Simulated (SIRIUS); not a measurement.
**ZrSe under changes of volume**

One of the cells (19.317 Å³/atom); the others are scaled copies at fixed shape and fractional positions:

```xyz
2
Lattice="3.3805 0.0000 0.0000 0.0000 3.3805 0.0000 0.0000 0.0000 3.3805" Properties=species:S:1:pos:R:3 pbc="T T T"
Zr    0.0000    0.0000    0.0000
Se    1.6903    1.6903    1.6903
```

The cell was built by a generator and needn't be a form met in nature.

| Property | Result |
| --- | --- |
| Program | SIRIUS 7.10.0 |
| Functional | PBE |
| Potentials or basis | PseudoDojo 0.4.1 PBE standard (scalar relativistic) |
| Cutoff | 1177 eV |
| Density cutoff | 4707 eV |
| k mesh | 8 × 8 × 8 |
| Occupations | fermi-dirac, width 0.05 eV |
| Spin | no spin polarisation |

```tsv
volume (Å³/atom)	energy over the lowest point (meV/atom)	pressure (GPa)
17.801	27.77	8.8
18.180	10.75	5.6
18.559	0.93	2.7
19.317	0.00	-2.2
19.695	7.62	-4.2
20.074	?	?
```

Question: What does the run at 20.074 Å³/atom give?

Answer: Energy over the lowest point 19.90 meV/atom; pressure -6.1 GPa.

Worked out: A Birch-Murnaghan fit of order 3 (a polynomial in V^(-2/3)) to the other rows has its minimum at 18.96 Å³/atom with B0 = V·E''(V) = 122 GPa and B' = 4.4. It gives 19.94 meV/atom at 20.074 Å³/atom, against the run's 19.90, and -dE/dV = -6.1 GPa, against -6.1.

Energies are extrapolated to zero smearing.

Cost: 6 timed runs behind this (PBE single point; inputs of 2 atoms) took 49 to 65 s of wall time each (median 51 s), on one thread of Arm Neoverse V1. The hosts were shared, so the times are rough.
